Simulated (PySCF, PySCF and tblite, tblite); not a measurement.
# C₆H₆F₃NS: telling isomers apart by computed NMR, part 2 of 4

PySCF and tblite. Atoms count from 0. Earlier steps stand in the parts before.

### Step 7. Averages, isomer B: properties at CAM-B3LYP/pcSseg-1 in dichloromethane

Job settings and geometry (Å):

```
{"job": {"study": "conf", "smiles": "CCc1nc(C(F)(F)F)cs1", "search": {"seed": 547, "n_embed": 60, "ff_keep": 14, "window": 2.5, "nmax": 2, "temps": [250, 298.15, 350], "t_ref": 298.15, "order": 0.0005}, "level": {"nmr": {"xc": "CAM-B3LYP", "basis": "pcSseg-1", "solvent": "dichloromethane"}}, "kind": "conf"}, "charge": 0, "multiplicity": 1}
C     -2.815818    -0.258501    -0.936765
C     -1.959846     0.163452     0.257898
C     -0.531365    -0.169418     0.046204
N      0.422882     0.685753    -0.001862
C      1.625933     0.100631    -0.219958
C      2.847512     0.957085    -0.310059
F      3.019209     1.728788     0.770962
F      3.962281     0.216418    -0.433456
F      2.821268     1.780279    -1.369387
C      1.605045    -1.255953    -0.348978
S      0.001524    -1.830030    -0.186782
H     -2.479877     0.245480    -1.839506
H     -3.854927     0.004498    -0.759298
H     -2.750376    -1.333152    -1.092174
H     -2.029473     1.240525     0.413426
H     -2.317688    -0.344235     1.157138
H      2.426717    -1.919591    -0.525330
```

Log:

```text
conformer  sym    E(xTB)   E(DFT)   G(298.15 K)  weight  dipole/D
    1     C1      0.000    0.000    0.000   1.0000    4.999

mean shielding (ppm) by class
class atoms           250 K   298.15 K      350 K
  0 C  0            165.289    165.289    165.289
  1 C  1            152.961    152.961    152.961
  2 C  2             -6.649     -6.649     -6.649
  3 N  3            -69.424    -69.424    -69.424
  4 C  4             36.136     36.136     36.136
  5 C  5             52.592     52.592     52.592
  6 F  6,7,8        254.516    254.516    254.516
  7 C  9             44.982     44.982     44.982
  8 S  10           205.018    205.018    205.018
  9 H  11,12,13      30.322     30.322     30.322
 10 H  14,15         28.571     28.571     28.571
 11 H  16            23.731     23.731     23.731
```

The search (ETKDG, MMFF94s, GFN2-xTB) embedded 60 structures, kept 1 distinct ones after the force field and 1 after xTB; 1 was carried on (window 2.5 kcal/mol at the search's own energies). Energies: CAM-B3LYP/pcSseg-1 in dichloromethane with D3(BJ).

The conformers at 298 K:

| no. | group | mirror pair | ΔE xTB | ΔE DFT | ΔG | weight (%) | μ (D) | C0–C1–C2–S10 (°) | A, B, C (GHz) |
| --- | --- | --- | --- | --- | --- | --- | --- | --- | --- |
| 1 | C1 | yes | 0.00 | 0.00 | 0.00 | 100.0 | 5.00 | -61 | 2.00, 0.55, 0.48 |

Energies in kcal/mol. ΔG holds xTB vibrations and rotation, symmetry numbers and mirror pairs.

Shifts against references run at the same level (1H TMS 31.76, 13C TMS 185.9 ppm of shielding), by class of atoms, at 298 K:

| atoms | environment | average |
| --- | --- | --- |
| C2 | substituted aromatic carbon next to a ring nitrogen | 192.5 |
| C4 | substituted aromatic carbon next to a ring nitrogen | 149.7 |
| C9 | aromatic CH next to the ring sulfur | 140.9 |
| C5 | CF3 carbon | 133.3 |
| C1 | sp3 CH2 on an aromatic ring | 32.9 |
| C0 | methyl carbon | 20.6 |
| H16 | hydrogen on an aromatic CH next to the ring sulfur | 8.03 |
| H14, H15 | hydrogen on an sp3 CH2 on an aromatic ring | 3.19 |
| H11, H12, H13 | hydrogen on a methyl carbon | 1.44 |
| N3 | pyridine-type nitrogen of an azole | -69.4 (σ) |
| F6, F7, F8 | fluorine of a CF3 group | 254.5 (σ) |
| S10 | aromatic ring sulfur | 205 (σ) |

Effective distances for nuclear Overhauser effects, ⟨r⁻⁶⟩^(−1/6) over all pairs of two classes (Å): H11···H14 2.61.

### Step 8. GFN2-xTB relaxation, isomer C, conformer 1

Job settings and geometry (Å):

```
{"job": {"xc": "GFN2-xTB", "basis": "xTB", "kind": "relax"}, "charge": 0, "multiplicity": 1}
C     -2.695800     0.074600    -0.804400
C     -1.993100     0.196200     0.523900
C     -0.516000    -0.088000     0.406800
C      0.141900    -1.281200     0.470700
N      1.510900    -1.228600     0.325600
C      1.887100     0.025400     0.118200
C      3.299100     0.515100    -0.100600
F      4.221700    -0.488200    -0.072100
F      3.450900     1.136900    -1.295200
F      3.683400     1.403500     0.859800
S      0.598700     1.174000     0.122500
H     -2.591700    -0.927100    -1.230300
H     -2.318200     0.801300    -1.517700
H     -3.770400     0.269100    -0.680100
H     -2.159900     1.198600     0.956900
H     -2.432400    -0.520800     1.252300
H     -0.323100    -2.248700     0.653900
```

Log:

```text
step      E/eV     max force
  0    -986.99895    1.975
  1    -987.10197    0.731
  2    -987.11959    0.293
  3    -987.12944    0.278
  4    -987.13831    0.226
  5    -987.14286    0.183
  6    -987.14601    0.167
  7    -987.14818    0.159
  8    -987.14980    0.120
  9    -987.15090    0.092
 10    -987.15180    0.088
 11    -987.15263    0.087
 12    -987.15339    0.081
 13    -987.15406    0.069
 14    -987.15468    0.077
 15    -987.15526    0.083
 16    -987.15580    0.062
 17    -987.15629    0.058
 18    -987.15680    0.055
 19    -987.15737    0.069
 20    -987.15790    0.062
 21    -987.15827    0.051
 22    -987.15847    0.030
 23    -987.15847    0.030
 24    -987.15855    0.027
 25    -987.15872    0.024
 26    -987.15875    0.024
 27    -987.15885    0.019
 28    -987.15891    0.026
 29    -987.15897    0.020
 30    -987.15904    0.020
 31    -987.15911    0.020
 32    -987.15917    0.023
 33    -987.15922    0.021
 34    -987.15927    0.019
 35    -987.15933    0.020
 36    -987.15940    0.024
 37    -987.15948    0.023
 38    -987.15957    0.025
 39    -987.15967    0.029
 40    -987.15979    0.033
 41    -987.15992    0.035
 42    -987.16005    0.032
 43    -987.16019    0.029
 44    -987.16037    0.031
 45    -987.16056    0.036
 46    -987.16074    0.036
 47    -987.16085    0.025
 48    -987.16093    0.018
 49    -987.16100    0.023
 50    -987.16108    0.026
 51    -987.16115    0.025
 52    -987.16122    0.018
 53    -987.16128    0.019
 54    -987.16136    0.022
 55    -987.16144    0.025
 56    -987.16151    0.019
 57    -987.16155    0.016
 58    -987.16159    0.022
 59    -987.16162    0.025
 60    -987.16167    0.025
 61    -987.16174    0.024
 62    -987.16185    0.029
 63    -987.16200    0.040
 64    -987.16221    0.052
 65    -987.16247    0.054
 66    -987.16272    0.049
 67    -987.16294    0.041
 68    -987.16314    0.039
 69    -987.16334    0.039
 70    -987.16349    0.030
 71    -987.16357    0.020
 72    -987.16363    0.021
 73    -987.16371    0.028
 74    -987.16383    0.044
 75    -987.16399    0.042
 76    -987.16428    0.034
 77    -987.16453    0.051
 78    -987.16495    0.075
 79    -987.16541    0.077
 80    -987.16581    0.045
 81    -987.16606    0.039
 82    -987.16614    0.085
 83    -987.16636    0.028
 84    -987.16649    0.025
 85    -987.16665    0.023
 86    -987.16670    0.021
 87    -987.16674    0.016
 88    -987.16676    0.013
 89    -987.16678    0.008
 90    -987.16679    0.008
 91    -987.16680    0.007
 92    -987.16680    0.005
 93    -987.16681    0.005
 94    -987.16681    0.005
 95    -987.16682    0.005
 96    -987.16682    0.005
 97    -987.16682    0.004
 98    -987.16683    0.004
 99    -987.16683    0.005
100    -987.16684    0.006
101    -987.16685    0.006
102    -987.16685    0.006
103    -987.16686    0.005
104    -987.16686    0.004
```

Relaxing gained 0.168 eV and moved the atoms by 0.24 Å on average (rms).

### Step 9. Shieldings, isomer C, conformer 1: CAM-B3LYP/pcSseg-1 in dichloromethane

Job settings and geometry (Å):

```
{"job": {"xc": "CAM-B3LYP", "basis": "pcSseg-1", "solvent": "dichloromethane", "kind": "nmr", "pop": false}, "charge": 0, "multiplicity": 1}
C     -2.629196     0.200484    -0.869068
C     -2.017899     0.056248     0.526013
C     -0.543940    -0.125382     0.450592
C      0.194557    -1.240064     0.730131
N      1.522165    -1.127015     0.539768
C      1.840274     0.043568     0.113872
C      3.236082     0.476714    -0.176725
F      4.096049    -0.540132    -0.186237
F      3.336601     1.088141    -1.370599
F      3.689479     1.363850     0.729778
S      0.503788     1.142290    -0.090150
H     -2.426704    -0.686093    -1.465160
H     -2.209491     1.064442    -1.379165
H     -3.705260     0.330299    -0.793016
H     -2.246817     0.948610     1.113057
H     -2.449715    -0.808461     1.032967
H     -0.196970    -2.175467     1.084034
```

Log:

```text
coarse grid: 16184 points
cycle   1  E = -984.1622401077  dE =  2.326e+00  |g| = 1.029e+00  |ddm| = 4.035e+00
cycle   2  E = -984.0571966744  dE =  1.050e-01  |g| = 1.385e+00  |ddm| = 1.312e+00
cycle   3  E = -984.3583188023  dE = -3.011e-01  |g| = 8.176e-02  |ddm| = 7.177e-01
cycle   4  E = -984.3592685287  dE = -9.497e-04  |g| = 5.496e-02  |ddm| = 1.055e-01
cycle   5  E = -984.3599300137  dE = -6.615e-04  |g| = 1.198e-02  |ddm| = 4.999e-02
cycle   6  E = -984.3599609146  dE = -3.090e-05  |g| = 3.279e-03  |ddm| = 1.295e-02
cycle   7  E = -984.3599637928  dE = -2.878e-06  |g| = 9.257e-04  |ddm| = 4.508e-03
final grid: 157032 points
cycle   8  E = -984.4572697613  dE = -3.976e-05  |g| = 5.867e-03  |ddm| = 1.911e-02
cycle   9  E = -984.4572692348  dE =  5.265e-07  |g| = 6.450e-03  |ddm| = 7.980e-03
cycle  10  E = -984.4572761090  dE = -6.874e-06  |g| = 4.895e-04  |ddm| = 3.818e-03
cycle  11  E = -984.4572761498  dE = -4.080e-08  |g| = 2.179e-04  |ddm| = 5.505e-04
cycle  12  E = -984.4572761597  dE = -9.886e-09  |g| = 6.386e-05  |ddm| = 2.151e-04
cycle  13  E = -984.4572761605  dE = -8.445e-10  |g| = 1.814e-05  |ddm| = 6.651e-05
converged SCF energy = -984.4572761605

GIAO shielding tensors (ppm)
atom      isotropic    diamagn.    paramagn.     s11        s22        s33       span
  0 C      162.825     245.924     -83.098    146.611    157.659    184.207     37.596
  1 C      159.721     243.561     -83.840    143.806    163.352    172.006     28.199
  2 C       14.986     269.034    -254.047    -59.932     -5.443    110.335    170.267
  3 C       41.501     252.365    -210.864    -30.634     49.700    105.436    136.070
  4 N     -104.041     335.370    -439.410   -415.653   -118.187    221.717    637.370
  5 C       19.131     269.635    -250.504    -59.260     31.992     84.660    143.920
  6 C       52.984     241.321    -188.337     44.966     51.278     62.709     17.742
  7 F      267.069     467.254    -200.185    191.156    264.950    345.102    153.946
  8 F      240.355     474.314    -233.959    161.685    220.432    338.947    177.263
  9 F      235.081     471.283    -236.202    149.498    223.272    332.472    182.975
 10 S      192.790    1060.478    -867.688    -19.152    219.441    378.082    397.234
 11 H       30.463      30.044       0.419     26.719     29.071     35.599      8.879
 12 H       30.411      30.387       0.024     25.195     30.871     35.166      9.971
 13 H       30.174      26.964       3.209     25.698     26.795     38.027     12.330
 14 H       28.673      29.294      -0.621     24.151     27.444     34.423     10.271
 15 H       28.674      29.825      -1.152     23.415     28.015     34.590     11.175
 16 H       24.037      32.593      -8.556     20.178     23.788     28.144      7.966
```

Wall time 60 s (1 thread of Intel Xeon 6975P-C, shared host); peak memory 1.4 GiB.

Key values: HOMO -8.69 eV, LUMO -0.36 eV; dipole 5.54 D.

### Step 10. Averages, isomer C: properties at CAM-B3LYP/pcSseg-1 in dichloromethane

Job settings and geometry (Å):

```
{"job": {"study": "conf", "smiles": "CCc1cnc(C(F)(F)F)s1", "search": {"seed": 547, "n_embed": 60, "ff_keep": 14, "window": 2.5, "nmax": 2, "temps": [250, 298.15, 350], "t_ref": 298.15, "order": 0.0005}, "level": {"nmr": {"xc": "CAM-B3LYP", "basis": "pcSseg-1", "solvent": "dichloromethane"}}, "kind": "conf"}, "charge": 0, "multiplicity": 1}
C     -2.629196     0.200484    -0.869068
C     -2.017899     0.056248     0.526013
C     -0.543940    -0.125382     0.450592
C      0.194557    -1.240064     0.730131
N      1.522165    -1.127015     0.539768
C      1.840274     0.043568     0.113872
C      3.236082     0.476714    -0.176725
F      4.096049    -0.540132    -0.186237
F      3.336601     1.088141    -1.370599
F      3.689479     1.363850     0.729778
S      0.503788     1.142290    -0.090150
H     -2.426704    -0.686093    -1.465160
H     -2.209491     1.064442    -1.379165
H     -3.705260     0.330299    -0.793016
H     -2.246817     0.948610     1.113057
H     -2.449715    -0.808461     1.032967
H     -0.196970    -2.175467     1.084034
```

Log:

```text
conformer  sym    E(xTB)   E(DFT)   G(298.15 K)  weight  dipole/D
    1     C1      0.000    0.000    0.000   1.0000    5.542

mean shielding (ppm) by class
class atoms           250 K   298.15 K      350 K
  0 C  0            162.825    162.825    162.825
  1 C  1            159.721    159.721    159.721
  2 C  2             14.986     14.986     14.986
  3 C  3             41.501     41.501     41.501
  4 N  4           -104.041   -104.041   -104.041
  5 C  5             19.131     19.131     19.131
  6 C  6             52.984     52.984     52.984
  7 F  7,8,9        247.502    247.502    247.502
  8 S  10            192.79     192.79     192.79
  9 H  11,12,13      30.349     30.349     30.349
 10 H  14,15         28.673     28.673     28.673
 11 H  16            24.037     24.037     24.037
```

The search (ETKDG, MMFF94s, GFN2-xTB) embedded 60 structures, kept 1 distinct ones after the force field and 1 after xTB; 1 was carried on (window 2.5 kcal/mol at the search's own energies). Energies: CAM-B3LYP/pcSseg-1 in dichloromethane with D3(BJ).

Conformer by conformer (298 K):

| no. | group | mirror pair | ΔE xTB | ΔE DFT | ΔG | weight (%) | μ (D) | C0–C1–C2–S10 (°) | A, B, C (GHz) |
| --- | --- | --- | --- | --- | --- | --- | --- | --- | --- |
| 1 | C1 | yes | 0.00 | 0.00 | 0.00 | 100.0 | 5.54 | 68 | 2.36, 0.54, 0.50 |

Energies in kcal/mol. ΔG holds xTB vibrations and rotation, symmetry numbers and mirror pairs.

Shifts against references run at the same level (1H TMS 31.76, 13C TMS 185.9 ppm of shielding), by class of atoms, at 298 K:

| atoms | environment | average |
| --- | --- | --- |
| C2 | substituted aromatic carbon next to the ring sulfur | 170.9 |
| C5 | substituted aromatic carbon next to a ring nitrogen | 166.7 |
| C3 | aromatic CH next to a ring nitrogen | 144.4 |
| C6 | CF3 carbon | 132.9 |
| C1 | sp3 CH2 on an aromatic ring | 26.2 |
| C0 | methyl carbon | 23.0 |
| H16 | hydrogen on an aromatic CH next to a ring nitrogen | 7.72 |
| H14, H15 | hydrogen on an sp3 CH2 on an aromatic ring | 3.09 |
| H11, H12, H13 | hydrogen on a methyl carbon | 1.41 |
| N4 | pyridine-type nitrogen of an azole | -104.0 (σ) |
| F7, F8, F9 | fluorine of a CF3 group | 247.5 (σ) |
| S10 | aromatic ring sulfur | 193 (σ) |

Effective distances for nuclear Overhauser effects, ⟨r⁻⁶⟩^(−1/6) over all pairs of two classes (Å): H11···H14 2.61; H14···H16 2.90.

### Step 11. GFN2-xTB relaxation, isomer D, conformer 1

Job settings and geometry (Å):

```
{"job": {"xc": "GFN2-xTB", "basis": "xTB", "kind": "relax"}, "charge": 0, "multiplicity": 1}
C     -2.501200     0.341900     0.746200
C     -1.769400     0.610000    -0.561900
C     -0.428200    -0.083000    -0.584800
C     -0.162500    -1.307200    -1.148500
S      1.493900    -1.696900    -0.936700
C      1.737500    -0.189300    -0.139000
C      3.121400     0.159100     0.352100
F      3.182000     1.372600     0.976500
F      3.592700    -0.756000     1.257600
F      4.028200     0.198200    -0.650700
N      0.651100     0.554300    -0.020300
H     -2.702900    -0.728100     0.888300
H     -3.478600     0.865000     0.753200
H     -1.931400     0.698100     1.607400
H     -2.381000     0.279500    -1.395200
H     -1.620000     1.685900    -0.664500
H     -0.838600    -1.992000    -1.632300
```

Log:

```text
step      E/eV     max force
  0    -987.03937    1.774
  1    -987.12343    0.713
  2    -987.14063    0.333
  3    -987.14866    0.284
  4    -987.15697    0.209
  5    -987.16091    0.195
  6    -987.16457    0.176
  7    -987.16715    0.163
  8    -987.16885    0.075
  9    -987.16962    0.067
 10    -987.17014    0.077
 11    -987.17072    0.095
 12    -987.17137    0.089
 13    -987.17199    0.084
 14    -987.17255    0.068
 15    -987.17312    0.081
 16    -987.17374    0.073
 17    -987.17437    0.065
 18    -987.17491    0.055
 19    -987.17531    0.051
 20    -987.17560    0.049
 21    -987.17583    0.034
 22    -987.17583    0.034
 23    -987.17593    0.030
 24    -987.17612    0.034
 25    -987.17620    0.036
 26    -987.17639    0.027
 27    -987.17650    0.029
 28    -987.17661    0.029
 29    -987.17671    0.034
 30    -987.17681    0.031
 31    -987.17688    0.019
 32    -987.17693    0.016
 33    -987.17698    0.017
 34    -987.17704    0.019
 35    -987.17709    0.019
 36    -987.17714    0.020
 37    -987.17719    0.023
 38    -987.17726    0.024
 39    -987.17732    0.021
 40    -987.17737    0.016
 41    -987.17742    0.023
 42    -987.17749    0.029
 43    -987.17756    0.027
 44    -987.17762    0.023
 45    -987.17766    0.022
 46    -987.17769    0.019
 47    -987.17772    0.013
 48    -987.17774    0.012
 49    -987.17775    0.008
 50    -987.17776    0.008
 51    -987.17777    0.009
 52    -987.17778    0.008
 53    -987.17779    0.006
 54    -987.17780    0.008
 55    -987.17781    0.006
 56    -987.17781    0.006
 57    -987.17782    0.007
 58    -987.17783    0.011
 59    -987.17783    0.013
 60    -987.17784    0.012
 61    -987.17786    0.009
 62    -987.17787    0.009
 63    -987.17788    0.013
 64    -987.17789    0.015
 65    -987.17791    0.013
 66    -987.17793    0.011
 67    -987.17795    0.010
 68    -987.17797    0.010
 69    -987.17798    0.007
 70    -987.17799    0.009
 71    -987.17800    0.007
 72    -987.17800    0.008
 73    -987.17801    0.009
 74    -987.17803    0.008
 75    -987.17804    0.009
 76    -987.17805    0.010
 77    -987.17807    0.013
 78    -987.17809    0.014
 79    -987.17811    0.014
 80    -987.17815    0.017
 81    -987.17819    0.017
 82    -987.17825    0.020
 83    -987.17832    0.021
 84    -987.17839    0.017
 85    -987.17844    0.014
 86    -987.17846    0.011
 87    -987.17848    0.008
 88    -987.17849    0.008
 89    -987.17850    0.011
 90    -987.17852    0.012
 91    -987.17853    0.011
 92    -987.17855    0.009
 93    -987.17856    0.009
 94    -987.17858    0.013
 95    -987.17862    0.017
 96    -987.17870    0.025
 97    -987.17881    0.035
 98    -987.17895    0.036
 99    -987.17910    0.036
100    -987.17918    0.038
101    -987.17927    0.027
102    -987.17936    0.021
103    -987.17941    0.014
104    -987.17946    0.015
105    -987.17948    0.015
106    -987.17951    0.013
107    -987.17952    0.008
108    -987.17953    0.006
109    -987.17954    0.005
110    -987.17954    0.005
111    -987.17954    0.004
```

Relaxing gained 0.140 eV and moved the atoms by 0.17 Å on average (rms).

### Step 12. Shieldings, isomer D, conformer 1: CAM-B3LYP/pcSseg-1 in dichloromethane

Job settings and geometry (Å):

```
{"job": {"xc": "CAM-B3LYP", "basis": "pcSseg-1", "solvent": "dichloromethane", "kind": "nmr", "pop": false}, "charge": 0, "multiplicity": 1}
C     -2.375630     0.407267     0.812603
C     -1.777065     0.555646    -0.586967
C     -0.440686    -0.103566    -0.653643
C     -0.146819    -1.292027    -1.259849
S      1.505282    -1.706934    -1.059361
C      1.687685    -0.229379    -0.156140
C      3.005363     0.159669     0.422667
F      2.957708     1.328059     1.060273
F      3.457301    -0.749776     1.305619
F      3.960275     0.264977    -0.519133
N      0.618005     0.472362    -0.036616
H     -2.526201    -0.642617     1.053674
H     -3.333734     0.917235     0.865950
H     -1.705345     0.841229     1.549601
H     -2.439494     0.110652    -1.330223
H     -1.650535     1.615579    -0.812099
H     -0.803108    -1.936346    -1.808726
```

Log:

```text
coarse grid: 16184 points
cycle   1  E = -984.1624960044  dE =  2.325e+00  |g| = 1.032e+00  |ddm| = 3.997e+00
cycle   2  E = -984.0562663460  dE =  1.062e-01  |g| = 1.390e+00  |ddm| = 1.316e+00
cycle   3  E = -984.3598427150  dE = -3.036e-01  |g| = 8.293e-02  |ddm| = 7.232e-01
cycle   4  E = -984.3608498902  dE = -1.007e-03  |g| = 5.369e-02  |ddm| = 1.000e-01
cycle   5  E = -984.3614785681  dE = -6.287e-04  |g| = 1.215e-02  |ddm| = 5.001e-02
cycle   6  E = -984.3615086293  dE = -3.006e-05  |g| = 3.485e-03  |ddm| = 1.210e-02
cycle   7  E = -984.3615114604  dE = -2.831e-06  |g| = 1.138e-03  |ddm| = 4.735e-03
final grid: 157032 points
cycle   8  E = -984.4583670681  dE = -3.900e-05  |g| = 6.081e-03  |ddm| = 2.065e-02
cycle   9  E = -984.4583656532  dE =  1.415e-06  |g| = 6.931e-03  |ddm| = 8.552e-03
cycle  10  E = -984.4583739442  dE = -8.291e-06  |g| = 6.102e-04  |ddm| = 4.444e-03
cycle  11  E = -984.4583740150  dE = -7.080e-08  |g| = 2.427e-04  |ddm| = 6.545e-04
cycle  12  E = -984.4583740278  dE = -1.279e-08  |g| = 7.111e-05  |ddm| = 2.295e-04
cycle  13  E = -984.4583740288  dE = -9.325e-10  |g| = 1.745e-05  |ddm| = 6.199e-05
converged SCF energy = -984.4583740288

GIAO shielding tensors (ppm)
atom      isotropic    diamagn.    paramagn.     s11        s22        s33       span
  0 C      166.565     245.706     -79.141    155.615    159.094    184.986     29.370
  1 C      155.870     244.137     -88.267    143.550    152.217    171.842     28.291
  2 C       18.678     258.736    -240.058    -66.079     18.296    103.816    169.895
  3 C       50.593     260.878    -210.286    -37.204     57.793    131.189    168.394
  4 S      196.177    1057.404    -861.227    -20.809    246.136    363.203    384.012
  5 C       16.653     267.751    -251.098    -60.957     24.649     86.266    147.224
  6 C       53.072     240.062    -186.991     44.799     50.688     63.728     18.930
  7 F      266.962     474.414    -207.452    192.251    263.271    345.364    153.113
  8 F      235.897     471.529    -235.632    153.374    220.485    333.833    180.459
  9 F      236.777     469.080    -232.303    154.888    220.675    334.769    179.880
 10 N     -104.196     334.462    -438.658   -410.650   -121.012    219.072    629.722
 11 H       30.678      30.055       0.623     26.621     29.538     35.873      9.252
 12 H       30.301      27.452       2.850     26.114     26.824     37.966     11.852
 13 H       30.174      30.894      -0.720     25.025     30.193     35.303     10.278
 14 H       28.846      29.663      -0.817     23.902     28.609     34.025     10.123
 15 H       28.701      29.735      -1.034     24.989     27.158     33.958      8.969
 16 H       24.201      32.344      -8.143     20.727     24.970     26.905      6.178
```

It took 52 s on 1 thread of Intel Xeon 6975P-C, shared host; peak memory 1.3 GiB.

In short: HOMO -8.63 eV, LUMO -0.36 eV; dipole 4.63 D.

[end of part 2 of 4]
